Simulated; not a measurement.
# CaGa2P2: one candidate structure

Where does CaGa2P2 go from the start given, ThCr2Si2 type (I4/mmm, No. 139)?

Method: DFT PBE, scalar-relativistic, plane waves, PAW.

## (1) Starting point

Symmetry: I4/mmm, No. 139, tetragonal system. The conventional cell has a = 4.293 Å, b = 4.293 Å, c = 11.264 Å, α = 90.00°, β = 90.00°, γ = 90.00°. Ca (site symmetry 4/mmm) is surrounded by 8 P at 3.35 Å and 8 Ga at 3.54 Å. Around Ga (site symmetry -4m2) lie 4 P at 2.56 Å. 

Structure file:

```
CELL_PARAMETERS angstrom
-2.14659 2.14659 5.63214
2.14659 -2.14659 5.63214
2.14659 2.14659 -5.63214
ATOMIC_POSITIONS crystal
Ca 0.00000 0.00000 0.00000
Ga 0.25000 0.75000 0.50000
Ga 0.75000 0.25000 0.50000
P 0.62600 0.62600 0.00000
P 0.37400 0.37400 0.00000
```

## (2) A first look at the start

input.yaml reads:

```yaml
crystal:
  lattice:
    - [-2.1465890283, 2.1465890283, 5.6321395296]
    - [2.1465890283, -2.1465890283, 5.6321395296]
    - [2.1465890283, 2.1465890283, -5.6321395296]
  atoms:
    - { symbol: Ca, position: [0.0, 0.0, 0.0] }
    - { symbol: Ga, position: [0.25, 0.75, 0.5] }
    - { symbol: Ga, position: [0.75, 0.25, 0.5] }
    - { symbol: P, position: [0.626, 0.626, 0.0] }
    - { symbol: P, position: [0.374, 0.374, 0.0] }
basis:
  ecutwfc: 420
kpoints:
  mp_grid: { grid: [6, 6, 6] }
hamiltonian:
  xc: pbe
scf:
  occupations: { method: gaussian, width: 0.1 }
  lower_state_search: "off"
output:
  forces: true
  stress: true
  eigenvalues: true
```

Command:

```
$ dft run input.yaml --threads 1 --pin off --max-ram 2560MiB --backend cpu --events-out ev --progress --plain --runs-dir out
```

What it wrote (excerpt; [...] marks lines left out):

```text
[...]
SCF converged after 8 iterations
Free energy (F): -10895.450696 eV
[...]
E sigma→0 (E₀):  -10895.442833 eV
Entropy (-TS):   -0.015726 eV (-3.145 meV/atom)
Fermi energy:    9.053804 eV
[...]
--- Forces (eV/Å), atoms counted from 1 ---
  atom   1  Ca    -0.00000000     0.00000000     0.00000000
  atom   2  Ga     0.00000000     0.00000000     0.00000000
  atom   3  Ga    -0.00000000    -0.00000000     0.00000000
  atom   4  P     -0.00000000     0.00000000     0.28493783
  atom   5  P      0.00000000     0.00000000    -0.28493783
[...]
--- Stress (GPa, compression-positive) ---
        0.361864       0.000000      -0.000000
        0.000000       0.361864       0.000000
        0.000000       0.000000       1.139104
  P = ⅓ Tr σ = 0.6209 GPa (6.209 kbar)
--- Band table (eV; the first three rows and the last of 30) ---
  k-point 0: bands = ["-33.3783", "-14.3993", "-14.3366", "-14.3366", "-6.3939", "-6.3319", "-6.2396", "-6.2352", "-6.2352", "-6.1413", "-6.1413", "-6.1089", "-6.0943", "-6.0178", "-4.0124", "-1.0699", "2.1490", "4.8152", "4.8152", "5.9008", "6.6425", "6.6425", "8.0181", "8.5661", [...]
[...]
```

Run time: 6.3 s. Hardware: 1 thread of Arm Neoverse V2, shared host; peak memory 0.38 GiB.

Read-out: pressure 0.6 GPa, largest force 0.28 eV/Å, gap on this mesh none (metal). By this gap the next run takes a mesh of 12×12×12.

## (3) Relaxing cell and atoms

input.yaml, as its differences from that of step 2:

```diff
@@ -14,3 +14,3 @@
 kpoints:
-  mp_grid: { grid: [6, 6, 6] }
+  mp_grid: { grid: [12, 12, 12] }
 hamiltonian:
@@ -19,3 +19,2 @@
   occupations: { method: gaussian, width: 0.1 }
-  lower_state_search: "off"
 output:
@@ -24 +23,6 @@
   eigenvalues: true
+relax:
+  adjacent_minimum: "off"
+  f_tol: 0.01
+  max_steps: 80
+  cell: { stress_tol: 0.05 }
```

Command:

```
$ dft run input.yaml --threads 1 --pin off --max-ram 2560MiB --backend cpu --events-out ev --progress --plain --runs-dir out
```

What it wrote:

```text
Warning: RAYON_NUM_THREADS=1 ignored (pool sized by the plan → 1); use --threads N
basis.fft_grid_basis auto: the FFT boxes are laid along the combinations [[1, 0, 1], [0, 1, 1], [0, 0, 1]] of the cell's own vectors, 4.293, 4.293 and 6.398 Å long. The dense box has 30×30×45 points. Along the cell's own vectors, as sized, it would have 45×45×45, 2.25 times as many. Of the 16 symmetry operations that the crystal satisfies within crystal.symmetry.tolerance (time reversal apart; of a slab, those that keep its plane) the dense box along the cell's own vectors carries 16, and the one as laid loses 12 of those. basis.fft_grid_basis: typed keeps the cell's own vectors: state it where this run's energies or levels are differenced outside the engine with another run's, or held beside a run that keeps those vectors.
Engine: dft, aarch64-unknown-linux-gnu
Pseudopotentials: kind: paw
Pseudopotential: Ca, paw, valence charge 10, recommended cutoff 420 eV (normal), Ca.paw
Pseudopotential: Ga, paw, valence charge 13, recommended cutoff 420 eV (normal), Ga.paw
Pseudopotential: P, paw, valence charge 5, recommended cutoff 420 eV (normal), P.paw
Functional definition: PBE
  parameter kappa = 0.804
  parameter beta = 0.06672455060314922
  exchange = pbe_x(kappa = kappa, mu = beta*pi^2/3)
  correlation = pbe_c(beta = beta)
Crystal: 5 atoms, lattice volume = 103.808 Å³
Basis set: ecut = 420 eV, 2019 PW (Γ), FFT grids on a1+a3, a2+a3, a3, exchange–correlation on 60×60×90 points (8 copies of the dense FFT grid, shifted against one another)
Bands: 28, of which v1, the nominal top of the filled ones, is band 23 counted from 1 (22 counted from 0)
Symmetry: 16 space group operations
Space group: I4/mmm (ITA 139), of the structure as read, at distance tolerance 4.7e-5 Å
k-points: 163 of 1728
Non-local potential: Ca, projectors of the file, l = 0: 3, l = 1: 2, l = 2: 2
Non-local potential: Ga, projectors of the file, l = 0: 2, l = 1: 2, l = 2: 3, l = 3: 1
Non-local potential: P, projectors of the file, l = 0: 2, l = 1: 2, l = 2: 2
PAW form: soft (Blöchl's): semilocal exchange-correlation on the pseudo side does not see the compensation charge
PAW one-centre angular grid: Ca, 110 points (default); XC on 64 Gauss nodes
PAW one-centre angular grid: Ga, 590 points (default); XC on 64 Gauss nodes
PAW one-centre angular grid: P, 110 points (default); XC on 64 Gauss nodes
Initial density: superposition of atomic densities (neutral atoms: chi_scale 0, normalization atom), corrected by the library's trained network
Initial wavefunctions: pseudopotential atomic-orbital guess
Functional: x = pbe(κ = 0.804, μ = 0.2195149727645171), c = pbe(β = 0.06672455060314922)
SCF iter   1: F=—  HF=-10895.466507 eV  |F-HF|=—  |Δ(HF+E_count)|=         —  Δρ=2.39e-3  dr2=1.12e-2  ethr=1.77e-3  ⟨swp⟩=9.6  Hψ=24764  notcnv=0
preconditioner: auto → Kerker (q_TF=auto, 2.382 Å⁻¹)  [metal: Δε(μ)=0.005 eV  Ē_g=13.991 eV  σ=0.100 eV  W_gap=0.03  n_scr=32 (ndim 8)  ℏωp=24.2 eV  f_vac=0.000  D(μ)=2.79/eV (n_scr^D=14)]
SCF iter   2: F=—  HF=-10895.466241 eV  |F-HF|=—  |Δ(HF+E_count)|=   2.67e-4  Δρ=1.46e-3  dr2=3.26e-3  ethr=2.44e-5  ⟨swp⟩=2.2  Hψ=6759  notcnv=0  defer=1
SCF iter   3: F=—  HF=-10895.466057 eV  |F-HF|=—  |Δ(HF+E_count)|=   1.83e-4  Δρ=4.35e-4  dr2=5.26e-4  ethr=7.09e-6  ⟨swp⟩=2.8  Hψ=7776  notcnv=0  defer=1
SCF iter   4: F=—  HF=-10895.465905 eV  |F-HF|=—  |Δ(HF+E_count)|=   1.52e-4  Δρ=2.00e-4  dr2=1.42e-4  ethr=1.14e-6  ⟨swp⟩=2.0  Hψ=7552  notcnv=0  defer=1
SCF iter   5: F=—  HF=-10895.465885 eV  |F-HF|=—  |Δ(HF+E_count)|=   2.06e-5  Δρ=1.26e-4  dr2=4.86e-5  ethr=3.10e-7  ⟨swp⟩=2.4  Hψ=7020  notcnv=0  defer=1
SCF iter   6: F=—  HF=-10895.465881 eV  |F-HF|=—  |Δ(HF+E_count)|=   3.78e-6  Δρ=3.00e-5  dr2=2.24e-6  ethr=1.06e-7  ⟨swp⟩=2.8  Hψ=7377  notcnv=0  defer=1
SCF iter   7: F=—  HF=-10895.465881 eV  |F-HF|=—  |Δ(HF+E_count)|=   6.41e-8  Δρ=7.63e-6  dr2=2.08e-7  ethr=4.88e-9  ⟨swp⟩=2.0  Hψ=5714  notcnv=0  defer=1
SCF iter   8: F=-10895.465881 eV  HF=-10895.465881 eV  |F-HF|=3.13e-10  |Δ(HF+E_count)|=   1.88e-8  Δρ=1.45e-6  dr2=2.52e-9  ethr=2.17e-10  ⟨swp⟩=8.9  Hψ=21970  notcnv=0
SCF 1 converged in 8 iterations: F = -10895.465881 eV  dr2 = 2.52e-9
relax step   1: F+E_penalty+E_count = -10895.46588075 eV  Δ(F+E_penalty+E_count) = +0.000e0 eV  max|allowed force component| = 3.141e-1 eV/Å  Δτ_max = 0.0000 Å  P = +0.695 GPa  Ω = 103.808 Å³  (8 SCF iters, dr2 threshold 1.00e-7 eV, accepted)
Crystal: 5 atoms, lattice volume = 106.360 Å³
Basis set: ecut = 420 eV, 2043 PW (Γ), FFT grids on a1+a3, a2+a3, a3, exchange–correlation on 60×60×90 points (8 copies of the dense FFT grid, shifted against one another)
Initial density: handed on by an earlier stage of this run
Initial wavefunctions: those handed on with the density
iter 1 solved again at ethr=3.49e-5 eV; its pass at ethr=3.10e-3 eV (dr2=1.60e-2 eV) is discarded
SCF iter   1: F=—  HF=-10895.510254 eV  |F-HF|=—  |Δ(HF+E_count)|=         —  Δρ=2.28e-3  dr2=1.59e-2  ethr=3.49e-5  ⟨swp⟩=1.7  Hψ=28584  notcnv=0
preconditioner: auto → Kerker (q_TF=auto, 2.373 Å⁻¹)  [metal: Δε(μ)=0.005 eV  Ē_g=13.952 eV  σ=0.100 eV  W_gap=0.03  n_scr=32 (ndim 8)  ℏωp=23.9 eV  f_vac=0.000  D(μ)=2.22/eV (n_scr^D=10)]
SCF iter   2: F=—  HF=-10895.507725 eV  |F-HF|=—  |Δ(HF+E_count)|=   2.53e-3  Δρ=1.36e-3  dr2=6.63e-3  ethr=3.46e-5  ⟨swp⟩=1.7  Hψ=4800  notcnv=0
SCF iter   3: F=—  HF=-10895.506036 eV  |F-HF|=—  |Δ(HF+E_count)|=   1.69e-3  Δρ=3.30e-4  dr2=3.25e-4  ethr=1.44e-5  ⟨swp⟩=2.0  Hψ=5574  notcnv=0
SCF iter   4: F=—  HF=-10895.506001 eV  |F-HF|=—  |Δ(HF+E_count)|=   3.59e-5  Δρ=2.15e-4  dr2=4.32e-5  ethr=7.06e-7  ⟨swp⟩=2.1  Hψ=7767  notcnv=0
SCF iter   5: F=—  HF=-10895.505960 eV  |F-HF|=—  |Δ(HF+E_count)|=   4.07e-5  Δρ=7.72e-5  dr2=9.26e-6  ethr=9.40e-8  ⟨swp⟩=2.0  Hψ=7646  notcnv=0
SCF iter   6: F=-10895.505960 eV  HF=-10895.505960 eV  |F-HF|=2.03e-9  |Δ(HF+E_count)|=   3.42e-7  Δρ=1.34e-5  dr2=2.40e-7  ethr=1.09e-9  ⟨swp⟩=7.3  Hψ=23522  notcnv=0
the search or the solves at the SCF's close seem to have found levels that the self-consistency loop had missed (the run counts 1). By its estimate they hold under 1e-12 electrons; where the run keeps them, the occupations were computed again with them
SCF 2 converged in 6 iterations: F = -10895.505960 eV  dr2 = 2.40e-7
relax step   2: F+E_penalty+E_count = -10895.50596031 eV  Δ(F+E_penalty+E_count) = -4.008e-2 eV  max|allowed force component| = 3.427e-1 eV/Å  Δτ_max = 0.0507 Å  P = -0.152 GPa  Ω = 106.360 Å³  energy of the carried Pulay correction = -4.699e-4 eV  (6 SCF iters, dr2 threshold 5.00e-7 eV, accepted)
Crystal: 5 atoms, lattice volume = 109.047 Å³
Basis set: ecut = 420 eV, 2115 PW (Γ), FFT grids on a1+a3, a2+a3, a3, exchange–correlation on 60×60×90 points (8 copies of the dense FFT grid, shifted against one another)
iter 1 solved again at ethr=2.24e-4 eV; its pass at ethr=3.10e-3 eV (dr2=1.03e-1 eV) is discarded
SCF iter   1: F=—  HF=-10895.511394 eV  |F-HF|=—  |Δ(HF+E_count)|=         —  Δρ=6.11e-3  dr2=1.03e-1  ethr=2.24e-4  ⟨swp⟩=1.8  Hψ=30173  notcnv=0
preconditioner: auto → Kerker (q_TF=auto, 2.363 Å⁻¹)  [metal: Δε(μ)=0.022 eV  Ē_g=12.242 eV  σ=0.100 eV  W_gap=0.12  n_scr=32 (ndim 8)  ℏωp=21.9 eV  f_vac=0.000  D(μ)=1.93/eV (n_scr^D=10)]
SCF iter   2: F=—  HF=-10895.495677 eV  |F-HF|=—  |Δ(HF+E_count)|=   1.57e-2  Δρ=3.66e-3  dr2=4.29e-2  ethr=2.23e-4  ⟨swp⟩=2.1  Hψ=5151  notcnv=0
SCF iter   3: F=—  HF=-10895.485585 eV  |F-HF|=—  |Δ(HF+E_count)|=   1.01e-2  Δρ=6.61e-4  dr2=1.53e-3  ethr=9.32e-5  ⟨swp⟩=2.2  Hψ=6277  notcnv=0
SCF iter   4: F=—  HF=-10895.485339 eV  |F-HF|=—  |Δ(HF+E_count)|=   2.47e-4  Δρ=2.93e-4  dr2=1.53e-4  ethr=3.33e-6  ⟨swp⟩=2.1  Hψ=7740  notcnv=0
SCF iter   5: F=—  HF=-10895.485309 eV  |F-HF|=—  |Δ(HF+E_count)|=   2.96e-5  Δρ=1.71e-4  dr2=3.10e-5  ethr=3.33e-7  ⟨swp⟩=2.0  Hψ=7701  notcnv=0
SCF iter   6: F=—  HF=-10895.485298 eV  |F-HF|=—  |Δ(HF+E_count)|=   1.11e-5  Δρ=4.68e-5  dr2=2.59e-6  ethr=6.75e-8  ⟨swp⟩=2.0  Hψ=7617  notcnv=0
SCF iter   7: F=-10895.485298 eV  HF=-10895.485298 eV  |F-HF|=6.30e-9  |Δ(HF+E_count)|=   4.14e-7  Δρ=1.09e-5  dr2=2.42e-7  ethr=1.09e-9  ⟨swp⟩=9.2  Hψ=23167  notcnv=0
SCF 3 converged in 7 iterations: F = -10895.485298 eV  dr2 = 2.42e-7
relax step   3: F+E_penalty+E_count = -10895.48529823 eV  Δ(F+E_penalty+E_count) = +2.066e-2 eV  max|allowed force component| = 5.709e-1 eV/Å  Δτ_max = 0.1914 Å  P = +1.181 GPa  Ω = 109.047 Å³  energy of the carried Pulay correction = -9.524e-4 eV  (7 SCF iters, dr2 threshold 5.00e-7 eV, rejected (line search))
[... from here on, the SCF cycles and remarks between the steps are left out ...]
relax step   4: F+E_penalty+E_count = -10895.54116374 eV  Δ(F+E_penalty+E_count) = -3.520e-2 eV  max|allowed force component| = 9.707e-2 eV/Å  Δτ_max = 0.0819 Å  P = -0.298 GPa  Ω = 108.374 Å³  energy of the carried Pulay correction = -8.326e-4 eV  (10 SCF iters, accepted)
relax step   5: F+E_penalty+E_count = -10895.54439151 eV  Δ(F+E_penalty+E_count) = -3.228e-3 eV  max|allowed force component| = 2.113e-3 eV/Å  Δτ_max = 0.0242 Å  P = -0.126 GPa  Ω = 108.403 Å³  energy of the carried Pulay correction = -8.378e-4 eV  (6 SCF iters, dr2 threshold 5.00e-7 eV, accepted)
relax step   6: F+E_penalty+E_count = -10895.54609885 eV  Δ(F+E_penalty+E_count) = -1.707e-3 eV  max|allowed force component| = 6.195e-3 eV/Å  Δτ_max = 0.0055 Å  P = -0.043 GPa  Ω = 107.958 Å³  energy of the carried Pulay correction = -7.582e-4 eV  (6 SCF iters, dr2 threshold 2.51e-7 eV, accepted)
relax step   7: F+E_penalty+E_count = -10895.54661778 eV  Δ(F+E_penalty+E_count) = -5.189e-4 eV  max|allowed force component| = 1.875e-3 eV/Å  Δτ_max = 0.0026 Å  P = +0.000 GPa  Ω = 107.595 Å³  energy of the carried Pulay correction = -6.931e-4 eV  (7 SCF iters, dr2 threshold 4.49e-8 eV, accepted)
relax step   8: F+E_penalty+E_count = -10895.54668282 eV  Δ(F+E_penalty+E_count) = -6.504e-5 eV  max|allowed force component| = 1.375e-3 eV/Å  Δτ_max = 0.0023 Å  P = -0.003 GPa  Ω = 107.531 Å³  energy of the carried Pulay correction = -6.816e-4 eV  (8 SCF iters, accepted)
relax step   9: F+E_penalty+E_count = -10895.54676273 eV  Δ(F+E_penalty+E_count) = -7.991e-5 eV  max|allowed force component| = 1.306e-3 eV/Å  Δτ_max = 0.0034 Å  P = -0.003 GPa  Ω = 107.416 Å³  energy of the carried Pulay correction = -6.608e-4 eV  (9 SCF iters, accepted)
relax step  10: F+E_penalty+E_count = -10895.54911960 eV  Δ(F+E_penalty+E_count) = -2.357e-3 eV  max|allowed force component| = 2.591e-2 eV/Å  Δτ_max = 0.0358 Å  P = +0.000 GPa  Ω = 106.014 Å³  energy of the carried Pulay correction = -4.067e-4 eV  (11 SCF iters, accepted)
relax step  11: F+E_penalty+E_count = -10895.54783007 eV  Δ(F+E_penalty+E_count) = +1.290e-3 eV  max|allowed force component| = 1.163e-3 eV/Å  Δτ_max = 0.0176 Å  P = -0.012 GPa  Ω = 106.892 Å³  energy of the carried Pulay correction = -5.664e-4 eV  (8 SCF iters, dr2 threshold 4.19e-8 eV, rejected (line search))
relax step  12: F+E_penalty+E_count = -10895.54925979 eV  Δ(F+E_penalty+E_count) = -1.402e-4 eV  max|allowed force component| = 6.017e-3 eV/Å  Δτ_max = 0.0036 Å  P = +0.016 GPa  Ω = 106.120 Å³  energy of the carried Pulay correction = -4.261e-4 eV  (11 SCF iters, accepted)
Basis set: ecut = 420 eV, 2081 PW (Γ), FFT grids on a1+a3, a2+a3, a3, exchange–correlation on 64×64×90 points (8 copies of the dense FFT grid, shifted against one another)
Initial wavefunctions: pseudopotential atomic-orbital guess (no wavefunctions were taken with the density)
iter 1 solved again at ethr=5.23e-7 eV; its pass at ethr=3.10e-3 eV (dr2=2.41e-4 eV) is discarded
SCF iter   1: F=—  HF=-10895.547651 eV  |F-HF|=—  |Δ(HF+E_count)|=         —  Δρ=6.60e-4  dr2=1.10e-5  ethr=5.23e-7  ⟨swp⟩=3.7  Hψ=36006  notcnv=0
preconditioner: auto → Kerker (q_TF=auto, 2.373 Å⁻¹)  [metal: Δε(μ)=0.017 eV  Ē_g=13.970 eV  σ=0.100 eV  W_gap=0.09  n_scr=30 (ndim 8)  ℏωp=23.9 eV  f_vac=0.000  D(μ)=1.92/eV (n_scr^D=10)]
SCF iter   2: F=—  HF=-10895.549699 eV  |F-HF|=—  |Δ(HF+E_count)|=   2.05e-3  Δρ=3.34e-4  dr2=2.72e-6  ethr=2.39e-8  ⟨swp⟩=2.0  Hψ=5793  notcnv=0
SCF iter   3: F=—  HF=-10895.550400 eV  |F-HF|=—  |Δ(HF+E_count)|=   7.01e-4  Δρ=1.40e-5  dr2=2.19e-8  ethr=5.92e-9  ⟨swp⟩=2.8  Hψ=7951  notcnv=0
SCF iter   4: F=—  HF=-10895.550401 eV  |F-HF|=—  |Δ(HF+E_count)|=   9.83e-7  Δρ=2.74e-6  dr2=5.20e-9  ethr=4.76e-11  ⟨swp⟩=2.4  Hψ=7997  notcnv=0
SCF iter   5: F=—  HF=-10895.550401 eV  |F-HF|=—  |Δ(HF+E_count)|=   1.96e-9  Δρ=8.30e-7  dr2=6.96e-10  ethr=1.13e-11  ⟨swp⟩=2.0  Hψ=7703  notcnv=0
SCF iter   6: F=—  HF=-10895.550401 eV  |F-HF|=—  |Δ(HF+E_count)|=  2.62e-10  Δρ=2.13e-7  dr2=1.40e-10  ethr=1.51e-12  ⟨swp⟩=2.0  Hψ=6123  notcnv=0
SCF iter   7: F=-10895.550401 eV  HF=-10895.550401 eV  |F-HF|=7.28e-12  |Δ(HF+E_count)|=  1.46e-11  Δρ=7.32e-8  dr2=1.76e-11  ethr=1.00e-12  ⟨swp⟩=6.3  Hψ=17945  notcnv=0
SCF 13 converged in 7 iterations: F = -10895.550401 eV  dr2 = 1.76e-11
relax step  13: F+E_penalty+E_count = -10895.55040112 eV  Δ(F+E_penalty+E_count) = -1.141e-3 eV  max|allowed force component| = 6.354e-3 eV/Å  Δτ_max = 0.0000 Å  P = +0.031 GPa  Ω = 106.120 Å³  stress off target by 3.73e-2 GPa  SCF on the basis re-selected at this cell (its energy is not comparable with the rows above)  (7 SCF iters)
basis re-selected at this cell: Δ(F+E_penalty+E_count) = -1.141e-3 eV, ΔP = +0.015 GPa vs the last step (what re-selecting the basis moved, of the pressure what is left beyond the Pulay correction that the steps carried, after the strain that the cell walked since its last selection, with what the two solves' SCF thresholds leave and, on support functions, any second-order correction that the steps lacked; it is no measure of the basis error at this ecutwfc). The dense FFT grid was sized anew with the basis: this SCF ran on 32×32×45 points, the steps before it on 30×30×45, so part of this shift can come from that change (see relax.cell in the input reference). This SCF's stress stands 3.73e-2 GPa from its target on what of the cell is left free (relax.cell.stress_tol is 5.00e-2 GPa) and its largest allowed force component is 6.35e-3 eV/Å (relax.f_tol is 1.00e-2 eV/Å): within both
SCF converged after 7 iterations
Free energy (F): -10895.550401 eV
Harris-Foulkes:  -10895.550401 eV  (|F-HF|=7.28e-12)
Internal energy: -10895.540791 eV  (E = F + TS)
E sigma→0 (E₀):  -10895.545596 eV
Entropy (-TS):   -0.009610 eV (-1.922 meV/atom)
Fermi energy:    8.679905 eV
--- Per-component energies (eV) ---
  E_band       = -226.891073
  E_kinetic    = 646.678261
  E_local      = -5218.465999  (includes V_loc(G=0)·N_el)
  E_nonlocal   = 977.320197
  E_hartree    = 2335.357286
  E_xc         = -398.841177
  E_vxc        = -409.069539  (∫ρ·V_xc dr)
  E_paw        = -5969.923202  (= ΣΔE_a)
  E_vpaw       = -894.068381  (= ΣTr[D̂ρ^β])
  E_aug_tail   = -0.000246  (compensation charges beyond the density's cutoff)
  E_ewald      = -3267.665911
  E_smearing   = -0.009610  (= −TS)
  E_closure    = -0.000000  (closes the sum)
  Σ components = -10895.550401   (vs F -10895.550401, Δ=0.00e0)
--- Forces (eV/Å), atoms counted from 1 ---
  atom   1  Ca    -0.00000000     0.00000000     0.00000000
  atom   2  Ga    -0.00000000    -0.00000000     0.00000000
  atom   3  Ga     0.00000000    -0.00000000     0.00000000
  atom   4  P      0.00000000    -0.00000000     0.00635366
  atom   5  P      0.00000000    -0.00000000    -0.00635366
  max |Σ_I F_I| component: 2.86e-17 eV/Å
--- Stress (GPa, compression-positive) ---
        0.037296       0.000000       0.000000
        0.000000       0.037296      -0.000000
        0.000000      -0.000000       0.018639
  P = ⅓ Tr σ = 0.0311 GPa (0.311 kbar)
--- Band table (eV; the first three rows and the last of 163) ---
  k-point 0: bands = ["-33.8622", "-14.8382", "-14.8374", "-14.8374", "-6.6756", "-6.5438", "-6.5107", "-6.4803", "-6.4803", "-6.4106", "-6.4106", "-6.3991", "-6.3652", "-6.3069", "-4.2516", "-1.0160", "3.1199", "3.9573", "3.9573", "4.9130", "6.4046", "6.4046", "6.8556", "8.0278", "8.2053", "10.9934", "11.3954", "11.5302"]
  k-point 1: bands = ["-33.8621", "-14.8386", "-14.8384", "-14.8380", "-6.6650", "-6.5379", "-6.5084", "-6.4786", "-6.4755", "-6.4171", "-6.4100", "-6.4036", "-6.3683", "-6.3157", "-4.1687", "-1.0673", "3.0753", "3.2467", "3.9472", "5.8183", "5.9215", "6.1582", "7.1052", "8.5385", "8.5892", "11.0506", "11.0809", "11.3506"]
  k-point 2: bands = ["-33.8619", "-14.8417", "-14.8411", "-14.8373", "-6.6355", "-6.5268", "-6.5090", "-6.4627", "-6.4625", "-6.4343", "-6.4154", "-6.4087", "-6.3819", "-6.3343", "-3.9245", "-1.2073", "2.3975", "2.8640", "3.9844", "5.2557", "5.6956", "7.2426", "7.7437", "9.2620", "9.4143", "10.0123", "10.2703", "11.3759"]
  k-point 162: bands = ["-33.8622", "-14.8411", "-14.8375", "-14.8375", "-6.6832", "-6.5437", "-6.5095", "-6.4809", "-6.4809", "-6.4107", "-6.4107", "-6.3991", "-6.3669", "-6.3069", "-3.8538", "-1.9779", "3.8154", "3.8154", "4.6158", "5.0818", "5.7036", "6.9955", "6.9955", "8.2325", "10.3939", "10.5009", "10.6484", "10.6683"]
--- Relaxed structure (12 steps of the walk, 10 accepted, 1 SCFs on fresh bases) ---
  F+E_penalty+E_count = -10895.55040112 eV   max|allowed force component| = 6.354e-3 eV/Å   (the final SCF, on the basis selected at the relaxed cell)
  cell:  # Å, volume = 106.1200 Å³
    - [-2.245070250632094, 2.245070250632094, 5.263535077097052]
    - [2.245070250632094, -2.245070250632094, 5.263535077097052]
    - [2.245070250632094, 2.245070250632094, -5.263535077097052]
  atoms:
    - { symbol: Ca, position: [-1.1165157694277742e-18, -1.1165157694277744e-18, -2.25282513605533e-34] }
    - { symbol: Ga, position: [0.25, 0.75, 0.5] }
    - { symbol: Ga, position: [0.75, 0.25, 0.5] }
    - { symbol: P, position: [0.6446172898023093, 0.6446172898023093, 1.2515477124887065e-34] }
    - { symbol: P, position: [0.35538271019769063, 0.35538271019769063, 1.871952807483993e-34] }
```

Run time: 7.4 min. Hardware: 1 thread of Arm Neoverse V2, shared host; peak memory 0.6 GiB.

Relaxation path:

```csv
step,E - E(step 1) (eV/cell),largest force component (eV/Å),pressure (GPa),volume (Å³)
1,0.0000,0.3141,0.70,103.81
2,-0.0401,0.3427,-0.15,106.36
3,-0.0194,0.5709,1.18,109.05
4,-0.0753,0.0971,-0.30,108.37
5,-0.0785,0.0021,-0.13,108.40
6,-0.0802,0.0062,-0.04,107.96
7,-0.0807,0.0019,0.00,107.60
8,-0.0808,0.0014,0.00,107.53
9,-0.0809,0.0013,0.00,107.42
10,-0.0832,0.0259,0.00,106.01
11,-0.0819,0.0012,-0.01,106.89
12,-0.0834,0.0060,0.02,106.12
13,-0.0845,0.0064,0.03,106.12
```

Step 1 is the start. Step 13 repeats the geometry before it on a plane-wave basis chosen anew for that cell, so its energy need not be comparable with the rows above. Steps 3, 11 were tried and not accepted.

Lengths and angles in the start's conventional setting:

|  | before | after | change |
| --- | --- | --- | --- |
| a (Å) | 4.293 | 4.490 | +4.6 % |
| b (Å) | 4.293 | 4.490 | +4.6 % |
| c (Å) | 11.264 | 10.527 | -6.5 % |
| volume (Å³/atom) | 20.76 | 21.22 | +2.2 % |
| shortest distance (Å) | 2.561 | 2.504 | -2.2 % |
| space group (0.01 Å) | I4/mmm | I4/mmm | same |

The run keeps the 16 symmetry operations of the start, so it could not have lowered the symmetry.

(Part 1 of 2 ends here.)
